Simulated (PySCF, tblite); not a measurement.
# C₇H₁₁N₂+, a complex of two parts: infrared bands, interaction energy and NMR shifts, part 2 of 4

tblite 0.8.0 and PySCF 2.14.0. Atoms count from 0, parts from 1. Earlier steps stand in the parts before.

## (5) Nuclear shieldings: PBE0/pcSseg-1

Job settings and geometry (Å):

```
{"job": {"kind": "nmr", "xc": "PBE0", "basis": "pcSseg-1"}, "charge": 1, "multiplicity": 1, "parts": [{"atoms": "0-11", "charge": 0, "multiplicity": 1}, {"atoms": "12-19", "charge": 1, "multiplicity": 1}]}
C      1.096345     0.193014     0.354505
C      0.159255     1.203242     0.206367
C     -1.174231     0.887174    -0.035740
C     -1.564531    -0.442261    -0.148574
C     -0.625719    -1.453795     0.011243
C      0.705857    -1.134173     0.258518
H      2.133562     0.439125     0.516782
H      0.467573     2.236240     0.253716
H     -1.894179     1.674507    -0.206830
H     -2.590288    -0.687707    -0.377062
H     -0.920253    -2.485306    -0.115858
H      1.440317    -1.920151     0.347198
N     -1.020886    -1.336087     3.074289
C     -1.503493    -0.250993     3.610217
N     -1.703990     0.856133     2.954696
H     -0.773412    -1.380651     2.075776
H     -0.886419    -2.169857     3.627282
H     -1.753773    -0.272868     4.667801
H     -2.082063     1.669145     3.418002
H     -1.488429     0.929768     1.948428
```

Method: GIAO PBE0/pcSseg-1 NMR shielding, non-relativistic, gas phase.

The log of the run:

```text
coarse grid: 16552 points
cycle   1  E = -382.0624059012  dE =  1.703e+00  |g| = 3.799e-01  |ddm| = 4.077e+00
cycle   2  E = -382.0644242815  dE = -2.018e-03  |g| = 3.992e-01  |ddm| = 8.047e-01
cycle   3  E = -382.1009627375  dE = -3.654e-02  |g| = 5.303e-02  |ddm| = 3.392e-01
cycle   4  E = -382.1014101692  dE = -4.474e-04  |g| = 2.800e-02  |ddm| = 6.147e-02
cycle   5  E = -382.1015903381  dE = -1.802e-04  |g| = 8.102e-03  |ddm| = 3.108e-02
cycle   6  E = -382.1016065214  dE = -1.618e-05  |g| = 2.653e-03  |ddm| = 1.019e-02
cycle   7  E = -382.1016082847  dE = -1.763e-06  |g| = 6.052e-04  |ddm| = 2.718e-03
final grid: 159536 points
cycle   8  E = -382.1477586546  dE = -6.070e-05  |g| = 9.427e-03  |ddm| = 5.230e-02
cycle   9  E = -382.1477569965  dE =  1.658e-06  |g| = 1.012e-02  |ddm| = 1.687e-02
cycle  10  E = -382.1477802296  dE = -2.323e-05  |g| = 7.532e-04  |ddm| = 8.378e-03
cycle  11  E = -382.1477803382  dE = -1.086e-07  |g| = 3.201e-04  |ddm| = 6.420e-04
cycle  12  E = -382.1477803595  dE = -2.134e-08  |g| = 5.813e-05  |ddm| = 2.395e-04
cycle  13  E = -382.1477803599  dE = -4.036e-10  |g| = 4.160e-05  |ddm| = 9.267e-05
cycle  14  E = -382.1477803604  dE = -4.438e-10  |g| = 5.732e-06  |ddm| = 3.935e-05
converged SCF energy = -382.1477803604

GIAO shielding tensors (ppm)
atom      isotropic    diamagn.    paramagn.     s11        s22        s33       span
  0 C       46.119     254.380    -208.261    -65.684     21.528    182.511    248.195
  1 C       44.863     254.797    -209.934    -68.336     20.512    182.412    250.748
  2 C       54.141     256.311    -202.171    -56.818     36.029    183.210    240.028
  3 C       45.454     254.456    -209.002    -67.825     22.019    182.168    249.993
  4 C       53.023     255.860    -202.837    -58.009     33.949    183.129    241.138
  5 C       45.310     254.928    -209.619    -67.555     21.030    182.454    250.010
  6 H       23.392      31.717      -8.326     19.991     23.991     26.193      6.202
  7 H       23.298      32.104      -8.806     20.426     23.458     26.009      5.583
  8 H       23.526      32.372      -8.846     21.033     24.088     25.455      4.422
  9 H       23.461      31.720      -8.259     20.483     23.844     26.057      5.574
 10 H       23.500      32.022      -8.522     20.839     24.152     25.509      4.670
 11 H       23.294      31.929      -8.635     20.521     23.503     25.857      5.336
 12 N      128.133     326.768    -198.635     30.170    161.622    192.608    162.439
 13 C       28.251     242.813    -214.562    -58.757     -1.869    145.377    204.134
 14 N      126.117     326.843    -200.726     28.084    157.739    192.529    164.445
 15 H       26.028      32.964      -6.936     15.261     20.308     42.516     27.255
 16 H       25.876      25.688       0.187     20.766     24.630     32.231     11.464
 17 H       24.692      19.627       5.064     21.336     25.421     27.318      5.983
 18 H       25.762      25.693       0.069     20.831     24.424     32.030     11.199
 19 H       25.151      32.731      -7.579     14.261     19.594     41.600     27.339

== part 1 alone, relaxed ==
coarse grid: 10240 points
cycle   1  E = -231.8685610695  dE =  1.010e+00  |g| = 3.279e-01  |ddm| = 3.328e+00
cycle   2  E = -231.8694534649  dE = -8.924e-04  |g| = 3.417e-01  |ddm| = 8.347e-01
cycle   3  E = -231.9001567289  dE = -3.070e-02  |g| = 1.654e-02  |ddm| = 3.402e-01
cycle   4  E = -231.9002085060  dE = -5.178e-05  |g| = 4.425e-03  |ddm| = 2.247e-02
cycle   5  E = -231.9002128501  dE = -4.344e-06  |g| = 1.900e-04  |ddm| = 4.709e-03
final grid: 99480 points
cycle   6  E = -231.9354460646  dE = -2.379e-05  |g| = 6.596e-03  |ddm| = 4.058e-02
cycle   7  E = -231.9354452204  dE =  8.441e-07  |g| = 6.994e-03  |ddm| = 1.412e-02
cycle   8  E = -231.9354579622  dE = -1.274e-05  |g| = 2.856e-04  |ddm| = 6.816e-03
cycle   9  E = -231.9354579733  dE = -1.111e-08  |g| = 1.663e-04  |ddm| = 3.609e-04
cycle  10  E = -231.9354579807  dE = -7.390e-09  |g| = 4.186e-05  |ddm| = 1.916e-04
cycle  11  E = -231.9354579812  dE = -4.580e-10  |g| = 1.105e-05  |ddm| = 4.481e-05
converged SCF energy = -231.9354579812

GIAO shielding tensors (ppm)
atom      isotropic    diamagn.    paramagn.     s11        s22        s33       span
  0 C       52.999     253.027    -200.028    -59.262     39.244    179.015    238.278
  1 C       52.992     253.032    -200.040    -59.288     39.264    179.001    238.290
  2 C       52.990     253.036    -200.046    -59.303     39.268    179.005    238.308
  3 C       52.990     253.035    -200.045    -59.311     39.278    179.003    238.314
  4 C       52.999     253.033    -200.034    -59.280     39.263    179.013    238.293
  5 C       53.007     253.028    -200.021    -59.255     39.261    179.015    238.270
  6 H       24.058      30.597      -6.539     20.832     24.293     27.048      6.216
  7 H       24.057      30.598      -6.541     20.832     24.292     27.048      6.216
  8 H       24.058      30.601      -6.543     20.834     24.292     27.050      6.216
  9 H       24.058      30.602      -6.543     20.833     24.291     27.050      6.217
 10 H       24.059      30.600      -6.542     20.833     24.293     27.050      6.217
 11 H       24.058      30.598      -6.540     20.833     24.293     27.047      6.215

== part 2 alone, relaxed ==
coarse grid: 6312 points
cycle   1  E = -150.1682618081  dE =  6.822e-01  |g| = 2.408e-01  |ddm| = 2.297e+00
cycle   2  E = -150.1670912410  dE =  1.171e-03  |g| = 2.740e-01  |ddm| = 2.910e-01
cycle   3  E = -150.1817808140  dE = -1.469e-02  |g| = 3.128e-02  |ddm| = 1.467e-01
cycle   4  E = -150.1819877414  dE = -2.069e-04  |g| = 3.533e-03  |ddm| = 2.103e-02
cycle   5  E = -150.1819905893  dE = -2.848e-06  |g| = 6.686e-04  |ddm| = 3.257e-03
final grid: 60056 points
cycle   6  E = -150.1925734043  dE = -1.679e-05  |g| = 7.244e-03  |ddm| = 1.314e-02
cycle   7  E = -150.1925714268  dE =  1.978e-06  |g| = 8.113e-03  |ddm| = 8.212e-03
cycle   8  E = -150.1925843120  dE = -1.289e-05  |g| = 6.568e-04  |ddm| = 4.188e-03
cycle   9  E = -150.1925844086  dE = -9.663e-08  |g| = 1.488e-04  |ddm| = 4.478e-04
cycle  10  E = -150.1925844131  dE = -4.456e-09  |g| = 1.607e-05  |ddm| = 8.168e-05
cycle  11  E = -150.1925844131  dE = -3.126e-11  |g| = 9.912e-06  |ddm| = 1.357e-05
converged SCF energy = -150.1925844131

GIAO shielding tensors (ppm)
atom      isotropic    diamagn.    paramagn.     s11        s22        s33       span
  0 N      139.895     320.975    -181.080     41.312    180.533    197.841    156.529
  1 C       25.158     247.965    -222.807    -58.376     -6.816    140.665    199.040
  2 N      139.915     320.973    -181.058     41.353    180.538    197.855    156.502
  3 H       25.424      30.068      -4.643     20.670     23.699     31.904     11.234
  4 H       24.930      27.919      -2.989     20.455     22.463     31.873     11.418
  5 H       23.951      27.018      -3.067     21.318     25.174     25.362      4.044
  6 H       24.930      27.920      -2.989     20.456     22.461     31.874     11.418
  7 H       25.424      30.066      -4.642     20.669     23.700     31.903     11.235
```

It took 39 s on 1 thread of Intel Xeon 6975P-C, shared host; peak memory 0.87 GiB.

Shifts follow as δ = σ(reference) − σ, with reference shieldings (ppm) from runs at the same level and on the same kind of geometry: $^{1}$H TMS 31.72, $^{13}$C TMS 186.9, $^{15}$N NH3 267.7. The references are single molecules in the gas phase, so shifts against H2O, NH3, PH3, H3PO4 or CFCl3 are not on the usual liquid scales and can be off by tens of ppm.

| atoms | environment | σ (ppm) | δ (ppm) |
| --- | --- | --- | --- |
| C13 | carbon bonded to 2 N, H | 28.3 | 158.7 |
| C1 | carbon bonded to 2 C, H | 44.9 | 142.1 |
| C5 | carbon bonded to 2 C, H | 45.3 | 141.6 |
| C3 | carbon bonded to 2 C, H | 45.5 | 141.5 |
| C0 | carbon bonded to 2 C, H | 46.1 | 140.8 |
| C4 | carbon bonded to 2 C, H | 53.0 | 133.9 |
| C2 | carbon bonded to 2 C, H | 54.1 | 132.8 |
| H11 | hydrogen on a carbon bonded to 2 C | 23.29 | 8.42 |
| H7 | hydrogen on a carbon bonded to 2 C | 23.30 | 8.42 |
| H6 | hydrogen on a carbon bonded to 2 C | 23.39 | 8.33 |
| H9 | hydrogen on a carbon bonded to 2 C | 23.46 | 8.26 |
| H10 | hydrogen on a carbon bonded to 2 C | 23.50 | 8.22 |
| H8 | hydrogen on a carbon bonded to 2 C | 23.53 | 8.19 |
| H17 | hydrogen on a carbon bonded to 2 N | 24.69 | 7.03 |
| H19 | hydrogen on a nitrogen bonded to C | 25.15 | 6.57 |
| H18 | hydrogen on a nitrogen bonded to C | 25.76 | 5.96 |
| H16 | hydrogen on a nitrogen bonded to C | 25.88 | 5.84 |
| H15 | hydrogen on a nitrogen bonded to C | 26.03 | 5.69 |
| N14 | nitrogen bonded to C, 2 H | 126.1 | 141.6 |
| N12 | nitrogen bonded to C, 2 H | 128.1 | 139.6 |

Charges from the same density, by scheme (e):

| atoms | Mulliken | IAO | Hirshfeld | ESP fit |
| --- | --- | --- | --- | --- |
| C0 | -0.05 | -0.14 | -0.02 | -0.14 |
| C1 | -0.07 | -0.14 | -0.02 | -0.08 |
| C2 | -0.21 | -0.19 | -0.04 | -0.13 |
| C3 | -0.05 | -0.15 | -0.03 | -0.10 |
| C4 | -0.18 | -0.18 | -0.03 | -0.11 |
| C5 | -0.09 | -0.14 | -0.02 | -0.09 |
| N12 | -0.31 | -0.39 | -0.09 | -0.67 |
| C13 | 0.35 | 0.21 | 0.19 | 0.47 |
| N14 | -0.31 | -0.39 | -0.09 | -0.67 |

Mayer bond orders: C0–C1 1.43, C1–C2 1.39, C2–C3 1.40, C3–C4 1.41, C4–C5 1.39, C5–C0 1.43, N12–C13 1.49, C13–N14 1.49.

Ring of atoms C0, C1, C2, C3, C4, C5: NICS(0) -7.6, NICS(1) -11.0, NICS(1)zz -30.9 ppm (means of both faces).

Against the parts alone, each relaxed by itself:

| atom | σ alone (ppm) | σ in the cluster | shift on binding (ppm) |
| --- | --- | --- | --- |
| N14 | 139.91 | 126.12 | +13.80 |
| N12 | 139.90 | 128.13 | +11.76 |
| C1 | 52.99 | 44.86 | +8.13 |
| C5 | 53.01 | 45.31 | +7.70 |
| C3 | 52.99 | 45.45 | +7.54 |
| H16 | 24.93 | 25.88 | -0.95 |
| H18 | 24.93 | 25.76 | -0.83 |
| H11 | 24.06 | 23.29 | +0.76 |
| H7 | 24.06 | 23.30 | +0.76 |

## (6) Interaction energy: r2SCAN-D4/6-31+G*

The job, as its differences from that of step 5:

```diff
@@ -1,2 +1,2 @@
-{"job": {"kind": "nmr", "xc": "PBE0", "basis": "pcSseg-1"}, "charge": 1, "multiplicity": 1, "parts": [{"atoms": "0-11", "charge": 0, "multiplicity": 1}, {"atoms": "12-19", "charge": 1, "multiplicity": 1}]}
+{"job": {"kind": "inter", "xc": "r2SCAN", "basis": "6-31+G*", "disp": "d4", "scf": {"level_shift": 0.2}}, "charge": 1, "multiplicity": 1, "parts": [{"atoms": "0-11", "charge": 0, "multiplicity": 1}, {"atoms": "12-19", "charge": 1, "multiplicity": 1}]}
 C      1.096345     0.193014     0.354505
```

With the program's defaults for keys left out, this is: r2SCAN-D4/6-31+G* interaction energy, counterpoise and uncorrected, gas phase.

The log of the run:

```text
part 1, own basis, geometry of the cluster
final grid: 99480 points
cycle   1  E = -232.0794462682  dE =  7.315e-01  |g| = 2.701e-01  |ddm| = 9.111e+00
cycle   2  E = -232.0936766915  dE = -1.423e-02  |g| = 1.951e-01  |ddm| = 1.757e+00
cycle   3  E = -232.1031761201  dE = -9.499e-03  |g| = 3.083e-02  |ddm| = 6.016e-01
cycle   4  E = -232.1034843911  dE = -3.083e-04  |g| = 4.575e-03  |ddm| = 1.447e-01
cycle   5  E = -232.1034930625  dE = -8.671e-06  |g| = 1.225e-03  |ddm| = 4.130e-02
cycle   6  E = -232.1034936036  dE = -5.411e-07  |g| = 8.986e-04  |ddm| = 1.636e-02
cycle   7  E = -232.1034938496  dE = -2.460e-07  |g| = 2.035e-04  |ddm| = 6.608e-03
cycle   8  E = -232.1034938700  dE = -2.040e-08  |g| = 4.303e-05  |ddm| = 3.659e-03
cycle   9  E = -232.1034938714  dE = -1.442e-09  |g| = 2.175e-05  |ddm| = 1.264e-03
cycle  10  E = -232.1034938717  dE = -2.299e-10  |g| = 6.098e-06  |ddm| = 4.087e-04
level shift removed, Fock matrix diagonalised once more
converged SCF energy = -232.1034938717

part 2, own basis, geometry of the cluster
final grid: 60056 points
cycle   1  E = -150.2635517108  dE =  6.062e-01  |g| = 2.792e-01  |ddm| = 2.414e+00
cycle   2  E = -150.2770104857  dE = -1.346e-02  |g| = 2.310e-01  |ddm| = 4.225e-01
cycle   3  E = -150.2879429863  dE = -1.093e-02  |g| = 2.256e-02  |ddm| = 1.405e-01
cycle   4  E = -150.2880660783  dE = -1.231e-04  |g| = 1.108e-02  |ddm| = 3.046e-02
cycle   5  E = -150.2880957989  dE = -2.972e-05  |g| = 2.602e-03  |ddm| = 9.251e-03
cycle   6  E = -150.2880971565  dE = -1.358e-06  |g| = 8.306e-04  |ddm| = 2.284e-03
cycle   7  E = -150.2880973096  dE = -1.531e-07  |g| = 1.432e-04  |ddm| = 8.041e-04
cycle   8  E = -150.2880973146  dE = -4.928e-09  |g| = 6.967e-05  |ddm| = 2.341e-04
cycle   9  E = -150.2880973157  dE = -1.085e-09  |g| = 1.488e-05  |ddm| = 6.888e-05
cycle  10  E = -150.2880973157  dE = -6.509e-11  |g| = 2.757e-06  |ddm| = 2.023e-05
level shift removed, Fock matrix diagonalised once more
converged SCF energy = -150.2880973157

part 1, own basis, relaxed alone
final grid: 99480 points
cycle   1  E = -232.0785504622  dE =  7.611e-01  |g| = 2.751e-01  |ddm| = 9.521e+00
cycle   2  E = -232.0930256565  dE = -1.448e-02  |g| = 2.001e-01  |ddm| = 1.843e+00
cycle   3  E = -232.1029914107  dE = -9.966e-03  |g| = 3.196e-02  |ddm| = 6.364e-01
cycle   4  E = -232.1033207692  dE = -3.294e-04  |g| = 4.617e-03  |ddm| = 1.529e-01
cycle   5  E = -232.1033297794  dE = -9.010e-06  |g| = 8.209e-04  |ddm| = 4.314e-02
cycle   6  E = -232.1033302978  dE = -5.184e-07  |g| = 2.441e-04  |ddm| = 1.726e-02
cycle   7  E = -232.1033303543  dE = -5.648e-08  |g| = 1.188e-04  |ddm| = 7.894e-03
cycle   8  E = -232.1033303629  dE = -8.616e-09  |g| = 3.827e-05  |ddm| = 2.679e-03
cycle   9  E = -232.1033303639  dE = -1.007e-09  |g| = 1.248e-05  |ddm| = 1.090e-03
cycle  10  E = -232.1033303640  dE = -1.203e-10  |g| = 3.779e-06  |ddm| = 3.168e-04
level shift removed, Fock matrix diagonalised once more
converged SCF energy = -232.1033303640

part 2, own basis, relaxed alone
final grid: 60056 points
cycle   1  E = -150.2635600322  dE =  6.207e-01  |g| = 2.828e-01  |ddm| = 2.418e+00
cycle   2  E = -150.2770313335  dE = -1.347e-02  |g| = 2.356e-01  |ddm| = 4.251e-01
cycle   3  E = -150.2883883865  dE = -1.136e-02  |g| = 2.316e-02  |ddm| = 1.419e-01
cycle   4  E = -150.2885206387  dE = -1.323e-04  |g| = 1.106e-02  |ddm| = 3.074e-02
cycle   5  E = -150.2885502424  dE = -2.960e-05  |g| = 2.670e-03  |ddm| = 9.218e-03
cycle   6  E = -150.2885516602  dE = -1.418e-06  |g| = 8.472e-04  |ddm| = 2.275e-03
cycle   7  E = -150.2885518201  dE = -1.599e-07  |g| = 1.131e-04  |ddm| = 8.063e-04
cycle   8  E = -150.2885518243  dE = -4.218e-09  |g| = 2.098e-05  |ddm| = 2.135e-04
cycle   9  E = -150.2885518245  dE = -2.140e-10  |g| = 9.705e-06  |ddm| = 5.761e-05
level shift removed, Fock matrix diagonalised once more
converged SCF energy = -150.2885518245

cluster
final grid: 159536 points
cycle   1  E = -382.4109825033  dE = -2.524e-02  |g| = 1.082e-01  |ddm| = 2.759e+00
cycle   2  E = -382.4134034268  dE = -2.421e-03  |g| = 6.905e-02  |ddm| = 7.770e-01
cycle   3  E = -382.4147076067  dE = -1.304e-03  |g| = 1.250e-02  |ddm| = 2.266e-01
cycle   4  E = -382.4147677263  dE = -6.012e-05  |g| = 4.881e-03  |ddm| = 9.181e-02
cycle   5  E = -382.4147769489  dE = -9.223e-06  |g| = 1.305e-03  |ddm| = 4.267e-02
cycle   6  E = -382.4147781050  dE = -1.156e-06  |g| = 5.068e-04  |ddm| = 1.120e-02
cycle   7  E = -382.4147783301  dE = -2.251e-07  |g| = 2.100e-04  |ddm| = 4.706e-03
cycle   8  E = -382.4147783801  dE = -5.000e-08  |g| = 1.274e-04  |ddm| = 2.425e-03
cycle   9  E = -382.4147783942  dE = -1.410e-08  |g| = 5.544e-05  |ddm| = 1.012e-03
cycle  10  E = -382.4147783978  dE = -3.526e-09  |g| = 2.721e-05  |ddm| = 4.650e-04
cycle  11  E = -382.4147783987  dE = -9.803e-10  |g| = 1.335e-05  |ddm| = 2.647e-04
level shift removed, Fock matrix diagonalised once more
converged SCF energy = -382.4147783987

part 1 in the basis of the cluster
final grid: 159536 points
cycle   1  E = -232.1041477201  dE = -6.509e-04  |g| = 6.033e-03  |ddm| = 1.512e+00
cycle   2  E = -232.1041686106  dE = -2.089e-05  |g| = 1.442e-03  |ddm| = 4.702e-01
cycle   3  E = -232.1041701654  dE = -1.555e-06  |g| = 5.474e-04  |ddm| = 1.315e-01
cycle   4  E = -232.1041703414  dE = -1.759e-07  |g| = 1.773e-04  |ddm| = 3.174e-02
cycle   5  E = -232.1041703607  dE = -1.931e-08  |g| = 7.734e-05  |ddm| = 8.721e-03
cycle   6  E = -232.1041703639  dE = -3.185e-09  |g| = 1.643e-05  |ddm| = 2.606e-03
cycle   7  E = -232.1041703642  dE = -3.096e-10  |g| = 6.759e-06  |ddm| = 7.242e-04
level shift removed, Fock matrix diagonalised once more
converged SCF energy = -232.1041703642

part 2 in the basis of the cluster
final grid: 159536 points
cycle   1  E = -150.2892567911  dE = -1.164e-03  |g| = 8.075e-03  |ddm| = 1.751e+00
cycle   2  E = -150.2892808362  dE = -2.405e-05  |g| = 1.543e-03  |ddm| = 3.334e-01
cycle   3  E = -150.2892817784  dE = -9.422e-07  |g| = 7.744e-04  |ddm| = 6.129e-02
cycle   4  E = -150.2892819292  dE = -1.508e-07  |g| = 1.190e-04  |ddm| = 1.057e-02
cycle   5  E = -150.2892819343  dE = -5.040e-09  |g| = 3.936e-05  |ddm| = 2.053e-03
cycle   6  E = -150.2892819348  dE = -4.910e-10  |g| = 1.119e-05  |ddm| = 5.934e-04
level shift removed, Fock matrix diagonalised once more
converged SCF energy = -150.2892819348

Interaction energy (kcal/mol)
  counterpoise      -14.658
  uncorrected       -15.827
  dispersion part    -1.276
  deformation         0.184
  binding           -14.474

Decomposition of the uncorrected value (kcal/mol)
  electrostatic     -15.554
  Pauli              19.221
  orbital           -18.219
  dispersion         -1.276

Charge of each part in the cluster: 0.085 0.915
```

It took 80 s on 1 thread of Intel Xeon 6975P-C, shared host; peak memory 0.59 GiB.

In short: -14.66 kcal/mol with counterpoise, basis-set superposition error 1.17.

[end of part 2 of 4]
